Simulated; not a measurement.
# IrPd3: a trial structure relaxed, part 2 of 2

Where does IrPd3 go from the start given, BiF3 (D0_3) type (Fm-3m, No. 225)?

DFT PBE, scalar-relativistic, plane waves, PAW. Earlier steps stand in the parts before.

## 4. Relaxing cell and atoms

The input, input.yaml:

```yaml
crystal:
  lattice:
    - [0.0, 3.1210410646, 3.1210410646]
    - [3.1210410646, 0.0, 3.1210410646]
    - [3.1210410646, 3.1210410646, 0.0]
  atoms:
    - { symbol: Pd, position: [0.5, 0.5, 0.5] }
    - { symbol: Pd, position: [0.25, 0.25, 0.25] }
    - { symbol: Pd, position: [0.75, 0.75, 0.75] }
    - { symbol: Ir, position: [0.0, 0.0, 0.0] }
basis:
  ecutwfc: 420
kpoints:
  mp_grid: { grid: [14, 14, 14] }
hamiltonian:
  xc: pbe
scf:
  occupations: { method: gaussian, width: 0.1 }
output:
  forces: true
  stress: true
  eigenvalues: true
relax:
  adjacent_minimum: "off"
  f_tol: 0.01
  max_steps: 80
  cell: { stress_tol: 0.05 }
```

The run is started by

```sh
$ dft run input.yaml --threads 1 --pin off --max-ram 2560MiB --backend cpu --events-out ev --progress --plain --runs-dir out
```

The log of the run:

```text
Warning: RAYON_NUM_THREADS=1 ignored (pool sized by the plan → 1); use --threads N
Engine: dft, aarch64-unknown-linux-gnu
Pseudopotentials: kind: paw
Pseudopotential: Pd, paw, valence charge 18, recommended cutoff 420 eV (normal), Pd.paw
Pseudopotential: Ir, paw, valence charge 17, recommended cutoff 420 eV (normal), Ir.paw
Functional definition: PBE
  parameter kappa = 0.804
  parameter beta = 0.06672455060314922
  exchange = pbe_x(kappa = kappa, mu = beta*pi^2/3)
  correlation = pbe_c(beta = beta)
Crystal: 4 atoms, lattice volume = 60.803 Å³
Basis set: ecut = 420 eV, 1243 PW (Γ), exchange–correlation on 60×60×60 points (8 copies of the dense FFT grid, shifted against one another)
Bands: 43, of which v1, the nominal top of the filled ones, is band 36 counted from 1 (35 counted from 0)
Symmetry: 48 space group operations
Space group: Fm-3m (ITA 225), of the structure as read, at distance tolerance 3.9e-5 Å
k-points: 104 of 2744
Non-local potential: Pd, projectors of the file, l = 0: 2, l = 1: 2, l = 2: 2, l = 3: 1
Non-local potential: Ir, projectors of the file, l = 0: 3, l = 1: 2, l = 2: 2, l = 3: 1
PAW form: soft (Blöchl's): semilocal exchange-correlation on the pseudo side does not see the compensation charge
PAW one-centre angular grid: Pd, 590 points (default); XC on 64 Gauss nodes
PAW one-centre angular grid: Ir, 590 points (default); XC on 64 Gauss nodes
Initial density: superposition of atomic densities (neutral atoms: chi_scale 0, normalization atom), corrected by the library's trained network
Initial wavefunctions: pseudopotential atomic-orbital guess
Functional: x = pbe(κ = 0.804, μ = 0.2195149727645171), c = pbe(β = 0.06672455060314922)
SCF iter   1: F=—  HF=-32852.765219 eV  |F-HF|=—  |Δ(HF+E_count)|=         —  Δρ=6.97e-3  dr2=2.42e-2  ethr=1.77e-3  ⟨swp⟩=5.3  Hψ=16281  notcnv=0  defer=49
preconditioner: auto → Kerker (q_TF=auto, 2.800 Å⁻¹)  [metal: Δε(μ)=0.011 eV  Ē_g=8.065 eV  σ=0.100 eV  W_gap=0.06  n_scr=14 (ndim 8)  ℏωp=29.7 eV  f_vac=0.000  D(μ)=8.38/eV (n_scr^D=136)]
SCF iter   2: F=—  HF=-32852.764478 eV  |F-HF|=—  |Δ(HF+E_count)|=   7.41e-4  Δρ=3.61e-3  dr2=6.14e-3  ethr=3.41e-5  ⟨swp⟩=1.1  Hψ=5318  notcnv=0  defer=64
SCF iter   3: F=—  HF=-32852.764450 eV  |F-HF|=—  |Δ(HF+E_count)|=   2.84e-5  Δρ=3.96e-4  dr2=9.97e-5  ethr=8.64e-6  ⟨swp⟩=1.1  Hψ=4306  notcnv=0  defer=64
SCF iter   4: F=—  HF=-32852.764456 eV  |F-HF|=—  |Δ(HF+E_count)|=   5.84e-6  Δρ=8.27e-5  dr2=3.92e-6  ethr=1.40e-7  ⟨swp⟩=1.6  Hψ=4644  notcnv=0  defer=64
SCF iter   5: F=—  HF=-32852.764456 eV  |F-HF|=—  |Δ(HF+E_count)|=   2.28e-8  Δρ=2.14e-5  dr2=4.14e-7  ethr=5.53e-9  ⟨swp⟩=2.0  Hψ=6560  notcnv=0  defer=64
SCF iter   6: F=-32852.764455 eV  HF=-32852.764455 eV  |F-HF|=1.01e-8  |Δ(HF+E_count)|=   3.78e-8  Δρ=5.75e-6  dr2=2.19e-8  ethr=1.41e-10  ⟨swp⟩=7.9  Hψ=16091  notcnv=0
SCF 1 converged in 6 iterations: F = -32852.764455 eV  dr2 = 2.19e-8
relax step   1: F+E_penalty+E_count = -32852.76445548 eV  Δ(F+E_penalty+E_count) = +0.000e0 eV  max|allowed force component| = 5.493e-18 eV/Å  Δτ_max = 0.0000 Å  P = +0.556 GPa  Ω = 60.803 Å³  (6 SCF iters, dr2 threshold 1.00e-7 eV, accepted)
Crystal: 4 atoms, lattice volume = 61.167 Å³
Initial density: handed on by an earlier stage of this run
Initial wavefunctions: those handed on with the density
iter 1 solved again at ethr=5.49e-6 eV; its pass at ethr=3.10e-3 eV (dr2=3.90e-3 eV) is discarded
SCF iter   1: F=—  HF=-32852.764566 eV  |F-HF|=—  |Δ(HF+E_count)|=         —  Δρ=1.78e-3  dr2=4.03e-3  ethr=5.49e-6  ⟨swp⟩=1.6  Hψ=13901  notcnv=0
preconditioner: auto → Kerker (q_TF=auto, 2.797 Å⁻¹)  [metal: Δε(μ)=0.008 eV  Ē_g=8.019 eV  σ=0.100 eV  W_gap=0.04  n_scr=14 (ndim 8)  ℏωp=29.7 eV  f_vac=0.000  D(μ)=8.74/eV (n_scr^D=136)]
SCF iter   2: F=—  HF=-32852.764307 eV  |F-HF|=—  |Δ(HF+E_count)|=   2.59e-4  Δρ=8.92e-4  dr2=1.12e-3  ethr=5.49e-6  ⟨swp⟩=1.0  Hψ=4472  notcnv=0
SCF iter   3: F=—  HF=-32852.764201 eV  |F-HF|=—  |Δ(HF+E_count)|=   1.06e-4  Δρ=1.39e-4  dr2=1.89e-5  ethr=1.58e-6  ⟨swp⟩=1.0  Hψ=4472  notcnv=0
SCF iter   4: F=—  HF=-32852.764203 eV  |F-HF|=—  |Δ(HF+E_count)|=   2.40e-6  Δρ=2.33e-5  dr2=2.73e-7  ethr=2.67e-8  ⟨swp⟩=1.5  Hψ=4638  notcnv=0
iter 5 did not close the SCF: its close was put off for the readings that it lacked (scf_convergence_deferred on its scf_iter line)
SCF iter   5: F=-32852.764203 eV  HF=-32852.764203 eV  |F-HF|=2.71e-9  |Δ(HF+E_count)|=   2.80e-8  Δρ=4.62e-6  dr2=1.07e-8  ethr=3.85e-10  ⟨swp⟩=2.3  Hψ=7099  notcnv=0
SCF iter   6: F=-32852.764203 eV  HF=-32852.764203 eV  |F-HF|=3.35e-10  |Δ(HF+E_count)|=  8.44e-10  Δρ=9.33e-7  dr2=5.93e-10  ethr=1.51e-11  ⟨swp⟩=1.1  Hψ=12422  notcnv=0
SCF 2 converged in 6 iterations: F = -32852.764203 eV  dr2 = 5.93e-10
relax step   2: F+E_penalty+E_count = -32852.76420293 eV  Δ(F+E_penalty+E_count) = +2.526e-4 eV  max|allowed force component| = 1.041e-17 eV/Å  Δτ_max = 0.0000 Å  P = -0.634 GPa  Ω = 61.167 Å³  energy of the carried Pulay correction = -1.556e-4 eV  (6 SCF iters, dr2 threshold 4.00e-7 eV, rejected (line search))
Crystal: 4 atoms, lattice volume = 60.973 Å³
iter 1 solved again at ethr=1.55e-6 eV; its pass at ethr=3.10e-3 eV (dr2=1.10e-3 eV) is discarded
SCF iter   1: F=—  HF=-32852.764776 eV  |F-HF|=—  |Δ(HF+E_count)|=         —  Δρ=9.44e-4  dr2=1.13e-3  ethr=1.55e-6  ⟨swp⟩=1.0  Hψ=13620  notcnv=0
preconditioner: auto → Kerker (q_TF=auto, 2.798 Å⁻¹)  [metal: Δε(μ)=0.006 eV  Ē_g=8.039 eV  σ=0.100 eV  W_gap=0.04  n_scr=14 (ndim 8)  ℏωp=29.7 eV  f_vac=0.000  D(μ)=8.52/eV (n_scr^D=136)]
SCF iter   2: F=—  HF=-32852.764702 eV  |F-HF|=—  |Δ(HF+E_count)|=   7.33e-5  Δρ=4.74e-4  dr2=3.16e-4  ethr=1.55e-6  ⟨swp⟩=1.0  Hψ=4472  notcnv=0
SCF iter   3: F=—  HF=-32852.764668 eV  |F-HF|=—  |Δ(HF+E_count)|=   3.42e-5  Δρ=7.38e-5  dr2=5.26e-6  ethr=4.44e-7  ⟨swp⟩=1.0  Hψ=4472  notcnv=0
SCF iter   4: F=—  HF=-32852.764674 eV  |F-HF|=—  |Δ(HF+E_count)|=   5.77e-6  Δρ=1.23e-5  dr2=7.70e-8  ethr=7.41e-9  ⟨swp⟩=1.5  Hψ=4635  notcnv=0
SCF iter   5: F=—  HF=-32852.764674 eV  |F-HF|=—  |Δ(HF+E_count)|=   7.31e-9  Δρ=2.46e-6  dr2=3.29e-9  ethr=1.08e-10  ⟨swp⟩=2.3  Hψ=7066  notcnv=0
SCF iter   6: F=—  HF=-32852.764674 eV  |F-HF|=—  |Δ(HF+E_count)|=  2.26e-10  Δρ=5.05e-7  dr2=1.57e-10  ethr=4.64e-12  ⟨swp⟩=1.2  Hψ=4830  notcnv=0
SCF iter   7: F=-32852.764674 eV  HF=-32852.764674 eV  |F-HF|=0.00e0  |Δ(HF+E_count)|=  7.28e-12  Δρ=1.07e-7  dr2=8.36e-12  ethr=1.00e-12  ⟨swp⟩=4.0  Hψ=14222  notcnv=0
SCF 3 converged in 7 iterations: F = -32852.764674 eV  dr2 = 8.36e-12
relax step   3: F+E_penalty+E_count = -32852.76467409 eV  Δ(F+E_penalty+E_count) = -2.186e-4 eV  max|allowed force component| = 1.475e-17 eV/Å  Δτ_max = 0.0000 Å  P = -0.004 GPa  Ω = 60.973 Å³  energy of the carried Pulay correction = -7.257e-5 eV  (7 SCF iters, accepted)
Initial wavefunctions: pseudopotential atomic-orbital guess (no wavefunctions were taken with the density)
iter 1 solved again at ethr=1.43e-8 eV; its pass at ethr=3.10e-3 eV (dr2=1.01e-5 eV) is discarded
SCF iter   1: F=—  HF=-32852.764743 eV  |F-HF|=—  |Δ(HF+E_count)|=         —  Δρ=2.35e-5  dr2=1.25e-8  ethr=1.43e-8  ⟨swp⟩=3.3  Hψ=27974  notcnv=0
preconditioner: auto → Kerker (q_TF=auto, 2.798 Å⁻¹)  [metal: Δε(μ)=0.004 eV  Ē_g=8.041 eV  σ=0.100 eV  W_gap=0.02  n_scr=14 (ndim 8)  ℏωp=29.7 eV  f_vac=0.000  D(μ)=8.58/eV (n_scr^D=136)]
SCF iter   2: F=—  HF=-32852.764748 eV  |F-HF|=—  |Δ(HF+E_count)|=   5.76e-6  Δρ=1.20e-5  dr2=3.39e-9  ethr=1.77e-11  ⟨swp⟩=2.2  Hψ=8088  notcnv=0
iter 3 did not close the SCF: its close was put off for the readings that it lacked (scf_convergence_deferred on its scf_iter line)
SCF iter   3: F=-32852.764749 eV  HF=-32852.764749 eV  |F-HF|=9.24e-10  |Δ(HF+E_count)|=   2.08e-7  Δρ=8.62e-7  dr2=2.70e-11  ethr=4.77e-12  ⟨swp⟩=3.0  Hψ=7888  notcnv=0
iter 4 did not close the SCF: its close was put off for the readings that it lacked (scf_convergence_deferred on its scf_iter line)
SCF iter   4: F=-32852.764749 eV  HF=-32852.764749 eV  |F-HF|=0.00e0  |Δ(HF+E_count)|=  9.31e-10  Δρ=6.79e-8  dr2=9.43e-13  ethr=1.00e-12  ⟨swp⟩=1.0  Hψ=4472  notcnv=0
iter 5 did not close the SCF: its close was put off for the readings that it lacked (scf_convergence_deferred on its scf_iter line)
SCF iter   5: F=-32852.764749 eV  HF=-32852.764749 eV  |F-HF|=7.28e-12  |Δ(HF+E_count)|=  7.28e-12  Δρ=1.02e-8  dr2=3.21e-14  ethr=1.00e-12  ⟨swp⟩=1.0  Hψ=4472  notcnv=0
iter 6 did not close the SCF: its close was put off for the readings that it lacked (scf_convergence_deferred on its scf_iter line)
SCF iter   6: F=-32852.764749 eV  HF=-32852.764749 eV  |F-HF|=0.00e0  |Δ(HF+E_count)|=  7.28e-12  Δρ=2.33e-9  dr2=3.04e-15  ethr=1.00e-12  ⟨swp⟩=1.0  Hψ=4472  notcnv=0
SCF iter   7: F=-32852.764749 eV  HF=-32852.764749 eV  |F-HF|=7.28e-12  |Δ(HF+E_count)|=    0.00e0  Δρ=5.61e-10  dr2=2.26e-16  ethr=1.00e-12  ⟨swp⟩=1.2  Hψ=9444  notcnv=0
SCF 4 converged in 7 iterations: F = -32852.764749 eV  dr2 = 2.26e-16
relax step   4: F+E_penalty+E_count = -32852.76474863 eV  Δ(F+E_penalty+E_count) = -7.454e-5 eV  max|allowed force component| = 1.460e-17 eV/Å  Δτ_max = 0.0000 Å  P = -0.006 GPa  Ω = 60.973 Å³  stress off target by 6.20e-3 GPa  SCF on the basis re-selected at this cell (its energy is not comparable with the rows above)  (7 SCF iters)
basis re-selected at this cell: Δ(F+E_penalty+E_count) = -7.454e-5 eV, ΔP = -0.002 GPa vs the last step (what re-selecting the basis moved, of the pressure what is left beyond the Pulay correction that the steps carried, after the strain that the cell walked since its last selection, with what the two solves' SCF thresholds leave and, on support functions, any second-order correction that the steps lacked; it is no measure of the basis error at this ecutwfc). This SCF's stress stands 6.20e-3 GPa from its target on what of the cell is left free (relax.cell.stress_tol is 5.00e-2 GPa) and its largest allowed force component is 1.46e-17 eV/Å (relax.f_tol is 1.00e-2 eV/Å): within both
SCF converged after 7 iterations
Free energy (F): -32852.764749 eV
Harris-Foulkes:  -32852.764749 eV  (|F-HF|=7.28e-12)
Internal energy: -32852.721841 eV  (E = F + TS)
E sigma→0 (E₀):  -32852.743295 eV
Entropy (-TS):   -0.042907 eV (-10.727 meV/atom)
Fermi energy:    20.109164 eV
--- Per-component energies (eV) ---
  E_band       = -561.686201
  E_kinetic    = 2161.337677
  E_local      = -6542.843813  (includes V_loc(G=0)·N_el)
  E_nonlocal   = 724.767767
  E_hartree    = 2623.898454
  E_xc         = -772.532560
  E_vxc        = -932.990348  (∫ρ·V_xc dr)
  E_paw        = -20473.887770  (= ΣΔE_a)
  E_vpaw       = -1219.755135  (= ΣTr[D̂ρ^β])
  E_aug_tail   = 0.000742  (compensation charges beyond the density's cutoff)
  E_ewald      = -10573.462339
  E_smearing   = -0.042907  (= −TS)
  E_closure    = -0.000000  (closes the sum)
  Σ components = -32852.764749   (vs F -32852.764749, Δ=0.00e0)
--- Forces (eV/Å), atoms counted from 1 ---
  atom   1  Pd     0.00000000    -0.00000000     0.00000000
  atom   2  Pd     0.00000000     0.00000000     0.00000000
  atom   3  Pd    -0.00000000    -0.00000000    -0.00000000
  atom   4  Ir    -0.00000000     0.00000000     0.00000000
  max |Σ_I F_I| component: 3.47e-18 eV/Å
--- Stress (GPa, compression-positive) ---
       -0.006201       0.000000      -0.000000
        0.000000      -0.006201       0.000000
       -0.000000       0.000000      -0.006201
  P = ⅓ Tr σ = -0.0062 GPa (-0.062 kbar)
--- Band table (eV; the first three rows and the last of 104) ---
  k-point 0: bands = ["-71.5582", "-64.2808", "-64.2682", "-64.0082", "-30.0193", "-30.0193", "-30.0193", "-30.0179", "-30.0179", "-30.0179", "-29.7149", "-29.7149", "-29.7149", "-28.4206", "-28.4206", "-28.4206", "12.2752", "14.6582", "14.6582", "16.2615", "16.2615", "16.2615", "16.4559", "16.4559", "16.4559", "17.0175", "17.0175", "17.0175", "18.9683", "18.9683", "19.0580", "19.0580", "20.1606", "20.1606", "20.4845", "20.4845", "20.4845", "27.3821", "28.1353", "28.7565", "28.7565", "28.7565", "29.0449"]
  k-point 1: bands = ["-71.5581", "-64.2806", "-64.2683", "-64.0084", "-30.0264", "-30.0227", "-30.0227", "-30.0153", "-30.0153", "-30.0104", "-29.7150", "-29.7143", "-29.7143", "-28.4209", "-28.4204", "-28.4204", "12.3494", "14.6999", "14.6999", "16.0361", "16.1890", "16.1890", "16.5356", "16.5356", "16.6376", "17.0001", "17.0001", "17.0810", "18.9554", "18.9554", "19.0575", "19.0575", "20.1358", "20.1358", "20.2993", "20.4577", "20.4577", "27.0951", "28.0033", "28.6626", "28.7545", "28.7545", "28.7856"]
  k-point 2: bands = ["-71.5581", "-64.2799", "-64.2687", "-64.0088", "-30.0346", "-30.0272", "-30.0272", "-30.0129", "-30.0129", "-30.0011", "-29.7157", "-29.7125", "-29.7125", "-28.4218", "-28.4200", "-28.4200", "12.5673", "14.8228", "14.8228", "15.7628", "16.0883", "16.0883", "16.6531", "16.6531", "16.7809", "16.9461", "16.9461", "17.2693", "18.9233", "18.9233", "19.0569", "19.0569", "19.7983", "20.0613", "20.0613", "20.3849", "20.3849", "26.0889", "27.8182", "28.3767", "28.3767", "28.6896", "28.7557"]
  k-point 103: bands = ["-71.5580", "-64.2730", "-64.2724", "-64.0121", "-30.0798", "-30.0508", "-30.0418", "-30.0244", "-29.9695", "-29.9684", "-29.7223", "-29.7107", "-29.6940", "-28.4244", "-28.4202", "-28.4134", "14.6656", "15.0185", "15.1687", "15.3067", "16.2330", "16.2496", "16.5601", "16.6030", "17.0560", "17.2195", "17.6081", "17.8729", "18.3934", "18.4957", "18.6684", "18.8339", "19.5624", "19.9781", "20.3153", "20.4655", "20.8931", "20.9596", "21.0652", "21.5858", "29.6291", "30.4720", "31.2659"]
--- Relaxed structure (3 steps of the walk, 2 accepted, 1 SCFs on fresh bases) ---
  F+E_penalty+E_count = -32852.76474863 eV   max|allowed force component| = 1.460e-17 eV/Å   (the final SCF, on the basis selected at the relaxed cell)
  cell:  # Å, volume = 60.9728 Å³
    - [1.7833802115134566e-34, 3.123935856868664, 3.123935856868664]
    - [3.123935856868664, 1.019074406579118e-34, 3.123935856868664]
    - [3.123935856868664, 3.123935856868664, 7.643058049343385e-35]
  atoms:
    - { symbol: Pd, position: [0.5, 0.5, 0.5] }
    - { symbol: Pd, position: [0.25, 0.25, 0.25] }
    - { symbol: Pd, position: [0.75, 0.75, 0.75] }
    - { symbol: Ir, position: [2.033830815761434e-37, -2.0840488605950495e-37, -4.2685338108573305e-38] }
```

It took 53 s on 1 thread of Arm Neoverse V1, shared host; peak memory 0.47 GiB.

The steps of the relaxation:

```
step  energy from step 1 (eV/cell)  largest force component (eV/Å)  pressure (GPa)  volume (Å³)
   1                        0.0000                          0.0000            0.56        60.80
   2                        0.0003                          0.0000           -0.63        61.17
   3                       -0.0002                          0.0000            0.00        60.97
   4                       -0.0003                          0.0000           -0.01        60.97
```

Step 1 is the start. Step 4 repeats the geometry before it on a plane-wave basis chosen anew for that cell, so its energy need not be comparable with the rows above. Step 2 was tried and not accepted.

Lengths and angles in the start's conventional setting:

|  | before | after | change |
| --- | --- | --- | --- |
| a (Å) | 6.242 | 6.248 | +0.1 % |
| b (Å) | 6.242 | 6.248 | +0.1 % |
| c (Å) | 6.242 | 6.248 | +0.1 % |
| volume (Å³/atom) | 15.20 | 15.24 | +0.3 % |
| shortest distance (Å) | 2.703 | 2.705 | +0.1 % |
| space group (0.01 Å) | Fm-3m | Fm-3m | same |

The run keeps the 48 symmetry operations of the start, so it could not have lowered the symmetry.

## 5. Results

The summary covers parts 1 to 2. Changes of volume or cell count from the first structure of part 1.

Formation energies count from the elements, computed with the same settings in runs not shown here.

```
                          quantity                                                                      value
               cell (conventional)  a = 6.248 Å, b = 6.248 Å, c = 6.248 Å, α = 90.00°, β = 90.00°, γ = 90.00°
                       space group                                                            Fm-3m (No. 225)
                            volume                                                              15.24 Å³/atom
                   gap on the mesh                                                               none (metal)
formation energy from the elements                                                             +0.281 eV/atom
```

What this shows: The space group stayed Fm-3m, and from the first guess the volume went from 16.16 to 15.24 Å³/atom. The formation energy of +0.28 eV/atom is positive, so the elements lie lower than this structure; another structure of the compound can lie lower. Spin-orbit coupling is left out for Ir.
